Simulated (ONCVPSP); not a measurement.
# An ONCV potential for phosphorus, from input to tests

Aim: build the potential from the settings below, then test how well it stands in for the atom: other configurations, scattering, ghost states and the plane-wave cutoff that it needs.

Program: ONCVPSP 4.0.1. Reference atom: LDA (Perdew-Wang 92), scalar-relativistic, spherical and spin-unpolarised. All values are calculated.

**1. The atom and the settings**

Typed settings, in words:

* element: phosphorus (P, Z = 15)
* type: optimised norm-conserving Vanderbilt (ONCV)
* frozen core: [Ne]
* valence charge: 5
* reference configuration: 3s1.75 3p3.25
* partial waves: 3s: rc 1.30 bohr, ncon 4, nbas 7, qcut 5.7 1/bohr, local; 3p: rc 1.30 bohr, ncon 4, nbas 7, qcut 7.3 1/bohr, 2 projectors, debl 2.3 Ha; d scattering state at 0.37 Ha: rc 1.30 bohr, ncon 4, nbas 9, qcut 7.8 1/bohr, 2 projectors, debl 1.3 Ha
* local potential: the s channel
* core correction: Teter function, fcfact 5.25, rcfact 1.55

**2. Generating the potential**

Input file P.dat:

```
# ATOM AND REFERENCE CONFIGURATION
# atsym  z   nc   nv     iexc    psfile
  P 15.00    3    2  -001012      upf
#
#   n    l    f
    1    0    2.00
    2    0    2.00
    2    1    6.00
    3    0    1.75
    3    1    3.25
#
# PSEUDOPOTENTIAL AND OPTIMIZATION
# lmax
    2
#
#   l,   rc,      ep,       ncon, nbas, qcut
    0    1.30    0.00    4    7    5.70
    1    1.30    0.00    4    7    7.30
    2    1.30    0.37    4    9    7.80
#
# LOCAL POTENTIAL
# lloc, lpopt,  rc(5),   dvloc0
    0    5    1.30    0.00
#
# VANDERBILT-KLEINMAN-BYLANDER PROJECTORs
# l, nproj, debl
    0    0    0.50
    1    2    2.30
    2    2    1.30
#
# MODEL CORE CHARGE
# icmod, fcfact, rcfact
    3    5.25    1.55
#
# LOG DERIVATIVE ANALYSIS
# epsh1, epsh2, depsh
   -2.00    5.00    0.02
#
# OUTPUT GRID
# rlmax, drl
    6.00    0.01
#
# TEST CONFIGURATIONS
# ncnf
    4
# nvcnf
#   n    l    f
    2
    3    0    2.00
    3    1    3.00
#
    2
    3    0    2.00
    3    1    2.00
#
    2
    3    0    2.00
    3    1    1.00
#
    2
    3    0    0.00
    3    1    5.00
#
```

Run with:

```console
$ oncvpsp.x < P.dat > P.out
```

The output, P.out (without the consistency checks and plot data):

```text
ONCVPSP  (Optimized Norm-Conservinng Vanderbilt PSeudopotential)
scalar-relativistic version 4.0.1

#   n    l    f        energy (Ha)
    1    0    2.00    -7.6308125E+01
    2    0    2.00    -6.3770235E+00
    2    1    6.00    -4.5897780E+00
    3    0    1.75    -5.2183193E-01
    3    1    3.25    -2.1094684E-01

Reference configufation results
  iterations    26
  all-electron total energy (Ha)   -3.40710986D+02

Begin loop to  construct optimized pseudo wave functions
and semi-local pseudopoentials for all angular momenta

Calculating optimized projector #   1

 for l=   0

    Fraction of norm inside rc  0.207017
    Optimizing pswf for qcut=   5.71 a_B^-1,  ecut=  16.28 Ha
    Residual kinetic energy error=  7.36D-04 Ha

    Energy error per electron        Cutoff
         Ha          eV             Ha
         0.01000     0.27211        6.80
         0.00100     0.02721       11.33
         0.00010     0.00272       65.37
         0.00001     0.00027       81.97

   Wellstate for l =  1  n =  4
     eigenvalue =   2.0891
     asymptotic potential =   2.5891
     half-point radius =  2.4362

Calculating optimized projector #   1

 for l=   1

    Fraction of norm inside rc  0.122115
    Optimizing pswf for qcut=   7.31 a_B^-1,  ecut=  26.72 Ha
    Residual kinetic energy error=  4.81D-04 Ha

    Energy error per electron        Cutoff
         Ha          eV             Ha
         0.01000     0.27211        3.58
         0.00100     0.02721       22.79
         0.00010     0.00272       73.73
         0.00001     0.00027       92.08

Calculating optimized projector #   2

 for l=   1

    Fraction of norm inside rc  0.177222
    Optimizing pswf for qcut=   7.31 a_B^-1,  ecut=  26.72 Ha
    Residual kinetic energy error=  2.66D-02 Ha

    Energy error per electron        Cutoff
         Ha          eV             Ha
         0.01000     0.27211       34.50
         0.00100     0.02721      108.25
         0.00010     0.00272      126.43
         0.00001     0.00027      174.79

   Wellstate for l =  2  n =  3
     eigenvalue =   0.3700
     asymptotic potential =   0.8700
     half-point radius =  3.4187

   Wellstate for l =  2  n =  4
     eigenvalue =   1.6700
     asymptotic potential =   2.1700
     half-point radius =  3.1054

Calculating optimized projector #   1

 for l=   2

    Fraction of norm inside rc  0.125642
    Optimizing pswf for qcut=   7.79 a_B^-1,  ecut=  30.35 Ha
    Residual kinetic energy error=  1.36D-04 Ha

    Energy error per electron        Cutoff
         Ha          eV             Ha
         0.01000     0.27211       15.35
         0.00100     0.02721       23.87
         0.00010     0.00272       31.93
         0.00001     0.00027      159.45

Calculating optimized projector #   2

 for l=   2

    Fraction of norm inside rc  0.195200
    Optimizing pswf for qcut=   7.79 a_B^-1,  ecut=  30.35 Ha
    Residual kinetic energy error=  6.49D-04 Ha

    Energy error per electron        Cutoff
         Ha          eV             Ha
         0.01000     0.27211       21.12
         0.00100     0.02721       29.10
         0.00010     0.00272       48.19
         0.00001     0.00027      114.60

Construct Vanderbilt / Kleinmman-Bylander projectors

B matrix Hermiticity error, ll=   1
   1   2    1.1406E-04

  Orthonormal projector coefficients -2.5685E+01 -2.6696E+00

B matrix Hermiticity error, ll=   2
   1   2    3.9443E-05

  Orthonormal projector coefficients -9.7252E+00 -2.8851E+00

Model core correction analysis
  based on d2Exc/dn_idn_j

d2excae - all-electron derivatives

   -3.411234D-02   -2.767751D-02
   -2.767876D-02   -2.602520D-02

d2excps - pseudofunction derivatives with no core correction

   -3.934828D-02   -3.086573D-02
   -3.086820D-02   -2.794286D-02

rms 2nd derivative error    3.585728E-03

rmatch, rhocmatch    1.0534    1.1238

Teter function model core charge with specified parameters

d2excps - pseudofunction derivatives with core correction

   -3.204662D-02   -2.633864D-02
   -2.633916D-02   -2.509745D-02

rms 2nd derivative error    1.476059E-03

Pseudoatom total energy   -6.423531

Diagnostic tests using Vanderbilt-Kleinman-Bylander pseudopotentials
  1 or more projectors used as specified by nproj input data

   l    rcore       rmatch      e in        delta e   norm test  slope test

   0   1.3064977   1.3461658  -0.5218319  -0.0000013   1.0000029   0.9999952

   1   1.3064977   1.3461658  -0.2109468   0.0000058   1.0000518   1.0000424
run_diag: lschvkbbe ERROR   2   2   1  60  2.08905316E+00  1.83014784E+00
   1   1.3064977   1.3461658   2.0890532  -0.2589053   1.3916373   1.8044434

   2   1.3064977   1.3461658   0.3700000   0.0000207   1.0000759   1.0000759
   2   1.3064977   1.3461658   1.6700000   0.0000256   1.0001194   1.0001194

 Testing for bound ghosts
   n   l    E NL Schr. Eq   E Basis Diag.   E Cutoff

       1                       -1.984180    128.63  WARNING - GHOST(-)
   2   1       -0.210941       -0.137278    128.63

 Testing for highly-localized positive-energy ghosts
       l    <radius>/rc     E Basis Diag.   E Cutoff

Test configuration 0

   n   l     f        eae           eps        diff
   1   0  2.0000  -76.30812511
   2   0  2.0000   -6.37702349
   2   1  6.0000   -4.58977798
   3   0  1.7500   -0.52183193   -0.52183328   -1.35D-06
   3   1  3.2500   -0.21094684   -0.21094099    5.85D-06

    Total energies and differences
      AE_ref= -3.40710986D+02  AE_tst= -3.40710986D+02  dif=  0.00D+00
      PS_ref= -6.42353053D+00  PS_tst= -6.42353053D+00  dif= -7.11D-15
      PSP excitation error=  7.11D-15

Test configuration 1

   n   l     f        eae           eps        diff
   1   0  2.0000  -76.29386425
   2   0  2.0000   -6.36303011
   2   1  6.0000   -4.57593588
   3   0  2.0000   -0.51509877   -0.51507231    2.65D-05
   3   1  3.0000   -0.20567720   -0.20565637    2.08D-05

    Total energies and differences
      AE_ref= -3.40710986D+02  AE_tst= -3.40788524D+02  dif= -7.75D-02
      PS_ref= -6.42353053D+00  PS_tst= -6.50106993D+00  dif= -7.75D-02
      PSP excitation error=  1.81D-06

Test configuration 2

   n   l     f        eae           eps        diff
   1   0  2.0000  -76.69251467
   2   0  2.0000   -6.75345393
   2   1  6.0000   -4.96718825
   3   0  2.0000   -0.85702788   -0.85721285   -1.85D-04
   3   1  2.0000   -0.52553780   -0.52561419   -7.64D-05

    Total energies and differences
      AE_ref= -3.40710986D+02  AE_tst= -3.40427834D+02  dif=  2.83D-01
      PS_ref= -6.42353053D+00  PS_tst= -6.14034121D+00  dif=  2.83D-01
      PSP excitation error= -3.67D-05

Test configuration 3

   n   l     f        eae           eps        diff
   1   0  2.0000  -77.18409326
   2   0  2.0000   -7.22761437
   2   1  6.0000   -5.44299769
   3   0  2.0000   -1.24992856   -1.25069044   -7.62D-04
   3   1  1.0000   -0.89633635   -0.89667110   -3.35D-04

    Total energies and differences
      AE_ref= -3.40710986D+02  AE_tst= -3.39720632D+02  dif=  9.90D-01
      PS_ref= -6.42353053D+00  PS_tst= -5.43291166D+00  dif=  9.91D-01
      PSP excitation error= -2.65D-04

Test configuration 4

   n   l     f        eae           eps        diff
   1   0  2.0000  -76.40079466
   2   0  2.0000   -6.46865161
   2   1  6.0000   -4.68020839
   3   1  5.0000   -0.24476380   -0.24491787   -1.54D-04

    Total energies and differences
      AE_ref= -3.40710986D+02  AE_tst= -3.40158677D+02  dif=  5.52D-01
      PS_ref= -6.42353053D+00  PS_tst= -5.87108017D+00  dif=  5.52D-01
      PSP excitation error= -1.41D-04
```

Run time: 2.7 s. Hardware: 1 thread of Intel Xeon Platinum 8488C, shared host.

Partial waves on a coarse radial grid (AE all-electron, PS pseudo):

```
r (bohr)    3p AE   3p PS
   0.065  -0.0726  0.0038
   0.130  -0.1834  0.0147
   0.195  -0.2640  0.0316
   0.260  -0.3004  0.0532
   0.325  -0.2972  0.0782
   0.390  -0.2636  0.1060
   0.455  -0.2091  0.1359
   0.520  -0.1413  0.1676
   0.585  -0.0661  0.2003
   0.650   0.0118  0.2333
   0.715   0.0895  0.2658
   0.780   0.1646  0.2977
   0.845   0.2356  0.3293
   0.910   0.3015  0.3617
   0.975   0.3619  0.3959
   1.040   0.4163  0.4325
   1.105   0.4649  0.4708
   1.170   0.5077  0.5090
   1.235   0.5449  0.5450
   1.300   0.5768  0.5767
   1.365   0.6036  0.6035
   1.430   0.6257  0.6257
   1.495   0.6434  0.6434
   1.560   0.6572  0.6572
   1.625   0.6673  0.6673
   1.690   0.6742  0.6741
```

Densities times 4π (e/bohr³); a dash where the program caps the true core:

```
r (bohr)  pseudo valence  true core  model core
   0.065          0.1045          –        5.87
   0.195          0.1877          –       5.639
   0.325          0.3194          –       5.203
   0.455          0.4805          –       4.607
   0.585          0.6576          –       3.911
   0.715          0.8173          –        3.18
   0.845          0.9414      4.954        2.47
   0.975           1.051      1.965        1.83
   1.105           1.157     0.7786       1.288
   1.235           1.216     0.3086       0.858
   1.365           1.187     0.1228      0.5379
   1.495           1.091    0.04908      0.3151
   1.625          0.9628    0.01971      0.1706
```

**3. Transferability, from the output's test configurations**

The tests as a table, with energies relative to 3s1.75 3p3.25.

| valence configuration | charge | ΔE all-electron (eV) | error AE − PS (meV) |
| --- | --- | --- | --- |
| 3s2 3p3 | 0 | -2.110 | 0.0 |
| 3s2 3p2 | +1 | 7.705 | -1.0 |
| 3s2 3p1 | +2 | 26.949 | -7.2 |
| 3s0 3p5 | 0 | 15.029 | -3.8 |

**4. Scattering by logarithmic derivatives**

Taken from the files of the generation run. The phase is arctan(r·R′/R) of the radial function R, unwrapped, with energies in Ha. A pole is an energy at which the radial function vanishes at the test radius. The pseudo phase is shifted by a multiple of π to meet the all-electron one at the reference energy. Levels narrower than the energy grid can be missing from the poles. The last column is the largest difference on the grid between −0.5 and +0.5 Ha.

```tsv
channel	radius (bohr)	reference (Ha)	poles AE	poles PS	window around the reference with phases within 0.05 rad (Ha)	largest difference near zero (rad)
s	1.32	-0.52	4.85	3.72	below 3.0	0.012
p	1.32	-0.21	none	-1.96	above -1.5	0.001
d	1.32	0.37	4.15	4.16	the whole range	0.000
```

Phases (rad) along the scan:

```
E (Ha)    s AE    s PS    p AE    p PS
 -1.98   0.738   0.713   0.967   1.758
 -1.62   0.562   0.541   0.864   0.935
 -1.26   0.320   0.307   0.724   0.748
 -0.90   0.011   0.007   0.529   0.537
 -0.54  -0.323  -0.323   0.261   0.263
 -0.18  -0.620  -0.623  -0.074  -0.074
  0.18  -0.847  -0.856  -0.419  -0.419
  0.54  -1.012  -1.027  -0.708  -0.707
  0.90  -1.132  -1.153  -0.920  -0.919
  1.26  -1.221  -1.247  -1.071  -1.071
  1.62  -1.290  -1.320  -1.181  -1.181
  1.98  -1.344  -1.379  -1.263  -1.263
  2.34  -1.388  -1.428  -1.327  -1.327
  2.70  -1.425  -1.470  -1.378  -1.377
  3.06  -1.457  -1.508  -1.419  -1.419
  3.42  -1.484  -1.543  -1.455  -1.453
  3.78  -1.509  -1.577  -1.486  -1.483
  4.14  -1.531  -1.610  -1.513  -1.509
  4.50  -1.552  -1.645  -1.538  -1.533
  4.86  -1.571  -1.683  -1.561  -1.554
```

**5. Plane-wave cutoff and ghosts**

From the same output: the cutoffs (Ha) at which the residual kinetic energy of the hardest occupied pseudo-wave falls to 1 and 0.1 mHa per electron are 23 Ha and 74 Ha.

The program's own ghost test: GHOST(-) flagged for p at -54.0 eV; no localised positive-energy state flagged.

Cutoff (Ha) at which the first wave of each channel reaches a given error (Ha per electron):

```
  error     s     p      d
1.0e-02   6.8   3.6   15.4
3.2e-03   8.5  15.6   19.9
1.0e-03  11.3  22.8   23.9
3.2e-04  50.3  36.7   27.5
1.0e-04  65.4  73.7   31.9
3.2e-05  72.9  83.9   77.5
1.0e-05  82.0  92.1  159.4
```

**6. What came out**

```
                                                quantity                  value
  cutoffs for 1 and 0.1 mHa per electron, occupied waves        23 Ha and 74 Ha
                                            bound ghosts         p at -53.99 eV
                                          GHOST(+) flags     none at low energy
                            largest test error (AE − PS)  -7.2 meV, for 3s2 3p1
largest phase difference near zero energy, channels read              0.012 rad
 rms error of d²Exc/dn², without and with the model core      3.59 and 1.48 mHa
```

In words: It has a bound ghost (p), a state that the atom doesn't have, and that rules the file out. By total energies transferability is good: the largest error is 7.2 meV on 26.9 eV, for 3s2 3p1. Atomic tests can pass in spite of a ghost, since they solve only for the levels asked. The potential is of middling hardness: the looser tolerance needs 23 Ha. The tighter tolerance needs 74 Ha, and converged work needs a cutoff nearer that. At the looser tolerance the 3p wave is the slowest; 3s needs 11 Ha. Near zero energy the phases of the channels with partial waves agree within 0.012 rad. The pseudo curves have a pole with no partner nearby in the atom's: p at -1.96 Ha.
